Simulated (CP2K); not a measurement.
# C2H4NOSi (SMILES C[SiH]N=C=O) at UPBE/DZVP-MOLOPT-SR-GTH (core potential)

What is the vertical doublet–quartet gap of C2H4NOSi at UPBE/DZVP-MOLOPT-SR-GTH (core potential)? 

The calculation is run with CP2K 2026.2.

## Step 1: The system as given

C2H4NOSi: 9 atoms, total charge 0, spin state doublet. SMILES: `C[SiH]N=C=O`. Geometry: relaxed at PBE0-D4/def2-TZVP. This is one conformer, not always the lowest.

Bond lengths: C1–Si2 1.865 Å, Si2–N3 1.715 Å, N3–C4 1.195 Å, C4–O5 1.166 Å, C1–H6 1.094 Å, C1–H7 1.091 Å, C1–H8 1.092 Å, Si2–H9 1.490 Å. Some angles: C1–Si2–N3 109.4°, Si2–N3–C4 161.1°, N3–C4–O5 178.3°, C1–Si2–H9 111.9°, N3–Si2–H9 107.3°, Si2–C1–H6 110.2°, Si2–C1–H7 111.1°, Si2–C1–H8 110.1°, H6–C1–H7 108.5°, H6–C1–H8 108.5°.

## Step 2: A single-point energy at UPBE/DZVP-MOLOPT-SR-GTH (core potential)

The input, qs.inp:

```
&GLOBAL
   PROJECT qs
   RUN_TYPE ENERGY
   PRINT_LEVEL MEDIUM
&END GLOBAL

&FORCE_EVAL
   METHOD QUICKSTEP
   &DFT
      BASIS_SET_FILE_NAME BASIS_MOLOPT
      POTENTIAL_FILE_NAME GTH_POTENTIALS
      MULTIPLICITY 2
      UKS T
      # Quickstep
      &QS
         METHOD GPW
         EPS_DEFAULT 1.0E-10
      &END QS
      &MGRID
         CUTOFF 400
         REL_CUTOFF 50
         NGRIDS 4
      &END MGRID
      &POISSON
         PERIODIC NONE
         POISSON_SOLVER MULTIPOLE
      &END POISSON
      # self-consistent field
      &SCF
         SCF_GUESS ATOMIC
         EPS_SCF 1.0E-05
         MAX_SCF 40
         &OT
            MINIMIZER DIIS
            PRECONDITIONER FULL_ALL
         &END OT
         &OUTER_SCF
            EPS_SCF 1.0E-05
            MAX_SCF 2
         &END OUTER_SCF
      &END SCF
      &XC
         &XC_FUNCTIONAL PBE
         &END XC_FUNCTIONAL
      &END XC
      &PRINT
         &MOMENTS
            PERIODIC F
            REFERENCE COM
            MAX_MOMENT 1
         &END MOMENTS
         &MO_CUBES
            NLUMO 2
            NHOMO -1
            WRITE_CUBE F
         &END MO_CUBES
         &HIRSHFELD OFF
         &END HIRSHFELD
      &END PRINT
   &END DFT
   &SUBSYS
      &CELL
         ABC 9.3 12.1 10.7
         PERIODIC NONE
      &END CELL
      &COORD
         C     -0.230800     0.936500     1.233300
         Si    -0.019100     0.717300    -0.606900
         N      0.147000    -0.951200    -0.966600
         C     -0.027700    -2.022300    -1.465700
         O     -0.174100    -3.081100    -1.930900
         H      0.625000     0.510600     1.765400
         H     -1.138100     0.442600     1.585600
         H     -0.298200     1.998600     1.479400
         H      1.204500     1.402700    -1.110500
      &END COORD
      &TOPOLOGY
         &CENTER_COORDINATES
         &END CENTER_COORDINATES
      &END TOPOLOGY
      &KIND C
         BASIS_SET DZVP-MOLOPT-SR-GTH-q4
         POTENTIAL GTH-PBE-q4
      &END KIND
      &KIND Si
         BASIS_SET DZVP-MOLOPT-SR-GTH-q4
         POTENTIAL GTH-PBE-q4
      &END KIND
      &KIND N
         BASIS_SET DZVP-MOLOPT-SR-GTH-q5
         POTENTIAL GTH-PBE-q5
      &END KIND
      &KIND O
         BASIS_SET DZVP-MOLOPT-SR-GTH-q6
         POTENTIAL GTH-PBE-q6
      &END KIND
      &KIND H
         BASIS_SET DZVP-MOLOPT-SR-GTH-q1
         POTENTIAL GTH-PBE-q1
      &END KIND
   &END SUBSYS
&END FORCE_EVAL
```

Launch:

```
$ OMP_NUM_THREADS=1 cp2k.psmp -i qs.inp -o qs.out
```

The log of the run:

```text
CP2K| version string:                                       CP2K version 2026.2
[...]
 GLOBAL| Method name                                                        CP2K
[...]
 GLOBAL| Run type                                                         ENERGY
[...]
 DFT| Spin unrestricted (spin-polarized) Kohn-Sham calculation               UKS
 DFT| Multiplicity                                                             2
[...]
 DFT| Charge                                                                   0
[...]
 FUNCTIONAL| PBE:
 QS| Method:                                                                 GPW
[...]
 QS| Density cutoff [a.u.]:                                                200.0
[...]
 QS| Relative density cutoff [a.u.]:                                        25.0
[...]
                             - Atoms:                                          9
[...]
                             - Spherical basis functions:                     85
[...]
 Number of electrons:                                                         14
[...]
     1 OT DIIS     0.15E+00    4.5     0.09362693       -41.3317370407 -4.13E+01
[...]
    35 OT DIIS     0.15E+00    5.1     0.00000773       -43.6213909420 -1.03E-07
  *** SCF run converged in    35 steps ***
[...]
  Overlap energy of the core charge distribution:               0.00000517832884
  Self energy of the core charge distribution:               -108.94673003589330
  Core Hamiltonian energy:                                     31.80800259329831
  Hartree energy:                                              45.64522272223248
  Exchange-correlation energy:                                -12.12789139993631
  Total energy:                                               -43.62139094196998
[...]
                     Mulliken Population Analysis
 #  Atom  Element  Kind  Atomic population (alpha,beta) Net charge  Spin moment
       1     C        1         2.210976     2.175651    -0.386627     0.035325
       2     Si       2         2.308141     1.466825     0.225034     0.841316
       3     N        3         2.712698     2.724465    -0.437163    -0.011766
       4     C        1         1.821615     1.775855     0.402530     0.045760
       5     O        4         3.082934     3.044177    -0.127111     0.038758
       6     H        5         0.462912     0.444283     0.092805     0.018629
       7     H        5         0.455531     0.456308     0.088161    -0.000777
       8     H        5         0.455498     0.458178     0.086323    -0.002680
       9     H        5         0.489694     0.454258     0.056047     0.035436
 # Total charge and spin       14.000000    13.000000    -0.000000     1.000000
[...]
  Dipole moment [Debye]
    X= -0.1385248E+00 Y=  0.2152362E+01 Z=  0.1468172E+01  Total=      2.6090954
[...]
 HOMO - LUMO gap [eV] :    4.158354
 ENERGY| Total FORCE_EVAL ( QS ) energy [hartree]            -43.621390941969977
[...]
```

Wall time 3 min (1 thread of Arm Neoverse N1, shared host); peak memory 1.2 GiB.

## Step 3: The quartet, same level

The input, calc.inp:

```
&GLOBAL
  PROJECT_NAME calc
  RUN_TYPE ENERGY
  PRINT_LEVEL MEDIUM
&END GLOBAL

&FORCE_EVAL
  METHOD QS
  &DFT
    BASIS_SET_FILE_NAME BASIS_MOLOPT
    POTENTIAL_FILE_NAME GTH_POTENTIALS
    MULTIPLICITY 4
    UKS T
    ! Quickstep
    &QS
      METHOD GPW
      EPS_DEFAULT 1.0E-10
    &END QS
    ! real-space grids
    &MGRID
      CUTOFF 400
      REL_CUTOFF 50
      NGRIDS 4
    &END MGRID
    ! cluster boundary conditions
    &POISSON
      PERIODIC NONE
      POISSON_SOLVER MULTIPOLE
    &END POISSON
    &SCF
      SCF_GUESS ATOMIC
      EPS_SCF 1.0E-05
      MAX_SCF 40
      &OT
        MINIMIZER DIIS
        PRECONDITIONER FULL_ALL
      &END OT
      &OUTER_SCF
        EPS_SCF 1.0E-05
        MAX_SCF 2
      &END OUTER_SCF
    &END SCF
    ! functional
    &XC
      &XC_FUNCTIONAL PBE
      &END XC_FUNCTIONAL
    &END XC
    &PRINT
      &MOMENTS
        PERIODIC F
        REFERENCE COM
        MAX_MOMENT 1
      &END MOMENTS
      &MO_CUBES
        NLUMO 2
        NHOMO -1
        WRITE_CUBE F
      &END MO_CUBES
      &HIRSHFELD OFF
      &END HIRSHFELD
    &END PRINT
  &END DFT
  &SUBSYS
    &CELL
      ABC 9.3 12.1 10.7
      PERIODIC NONE
    &END CELL
    &COORD
      C      4.386000     7.527750     6.666050
      Si     4.597700     7.308550     4.825850
      N      4.763800     5.640050     4.466150
      C      4.589100     4.568950     3.967050
      O      4.442700     3.510150     3.501850
      H      5.241800     7.101850     7.198150
      H      3.478700     7.033850     7.018350
      H      4.318600     8.589850     6.912150
      H      5.821300     7.993950     4.322250
    &END COORD
    &KIND C
      BASIS_SET DZVP-MOLOPT-SR-GTH-q4
      POTENTIAL GTH-PBE-q4
    &END KIND
    &KIND Si
      BASIS_SET DZVP-MOLOPT-SR-GTH-q4
      POTENTIAL GTH-PBE-q4
    &END KIND
    &KIND N
      BASIS_SET DZVP-MOLOPT-SR-GTH-q5
      POTENTIAL GTH-PBE-q5
    &END KIND
    &KIND O
      BASIS_SET DZVP-MOLOPT-SR-GTH-q6
      POTENTIAL GTH-PBE-q6
    &END KIND
    &KIND H
      BASIS_SET DZVP-MOLOPT-SR-GTH-q1
      POTENTIAL GTH-PBE-q1
    &END KIND
  &END SUBSYS
&END FORCE_EVAL
```

Launch:

```
$ OMP_NUM_THREADS=1 cp2k.psmp -i calc.inp > calc.out 2>&1
```

The log of the run:

```text
CP2K| version string:                                       CP2K version 2026.2
[...]
 GLOBAL| Method name                                                        CP2K
[...]
 GLOBAL| Run type                                                         ENERGY
[...]
 DFT| Spin unrestricted (spin-polarized) Kohn-Sham calculation               UKS
 DFT| Multiplicity                                                             4
[...]
 DFT| Charge                                                                   0
[...]
 FUNCTIONAL| PBE:
 QS| Method:                                                                 GPW
[...]
 QS| Density cutoff [a.u.]:                                                200.0
[...]
 QS| Relative density cutoff [a.u.]:                                        25.0
[...]
                             - Atoms:                                          9
[...]
                             - Spherical basis functions:                     85
[...]
 Number of electrons:                                                         15
[...]
     1 OT DIIS     0.15E+00    4.5     0.09196633       -41.1858996958 -4.12E+01
[...]
    37 OT DIIS     0.15E+00    5.0     0.00000897       -43.3855956533 -2.05E-07
  *** SCF run converged in    37 steps ***
[...]
  Overlap energy of the core charge distribution:               0.00000517832884
  Self energy of the core charge distribution:               -108.94673003589330
  Core Hamiltonian energy:                                     32.09005544075330
  Hartree energy:                                              45.60538411018947
  Exchange-correlation energy:                                -12.13431034663612
  Total energy:                                               -43.38559565325782
[...]
                     Mulliken Population Analysis
 #  Atom  Element  Kind  Atomic population (alpha,beta) Net charge  Spin moment
       1     C        1         2.262667     2.101597    -0.364264     0.161070
       2     Si       2         2.523791     1.368320     0.107890     1.155471
       3     N        3         2.936231     2.406250    -0.342481     0.529980
       4     C        1         2.100288     1.559785     0.339927     0.540502
       5     O        4         3.276773     2.808124    -0.084897     0.468649
       6     H        5         0.461718     0.444025     0.094257     0.017693
       7     H        5         0.453837     0.454934     0.091229    -0.001096
       8     H        5         0.455300     0.453021     0.091678     0.002279
       9     H        5         0.529396     0.403943     0.066661     0.125453
 # Total charge and spin       15.000000    12.000000    -0.000000     3.000000
[...]
  Dipole moment [Debye]
    X= -0.6456111E-01 Y=  0.1581036E+01 Z=  0.1778171E+01  Total=      2.3802802
[...]
 HOMO - LUMO gap [eV] :    1.242080
 ENERGY| Total FORCE_EVAL ( QS ) energy [hartree]            -43.385595653257823
[...]
```

Wall time 3.2 min (1 thread of Arm Neoverse N1, shared host); peak memory 1.2 GiB.

## Step 4: Summary of results

At UPBE/DZVP-MOLOPT-SR-GTH (core potential):

| quantity | value |
| --- | --- |
| doublet: total energy | -43.62139 Eh |
| doublet: dipole moment | 2.61 D |
| doublet: HOMO energy (highest over α and β) | -4.86 eV |
| doublet: LUMO energy (lowest over α and β) | -2.97 eV |
| doublet: ⟨S²⟩ | 0.752 |
| quartet: total energy | -43.38560 Eh |
| quartet: dipole moment | 2.38 D |
| quartet: HOMO energy (highest over α and β) | -0.81 eV |
| quartet: ⟨S²⟩ | 3.755 |
| vertical energy of the quartet above the doublet | 6.416 eV |

What this shows: At this shape the quartet lies 6.42 eV (619 kJ/mol) above the doublet.
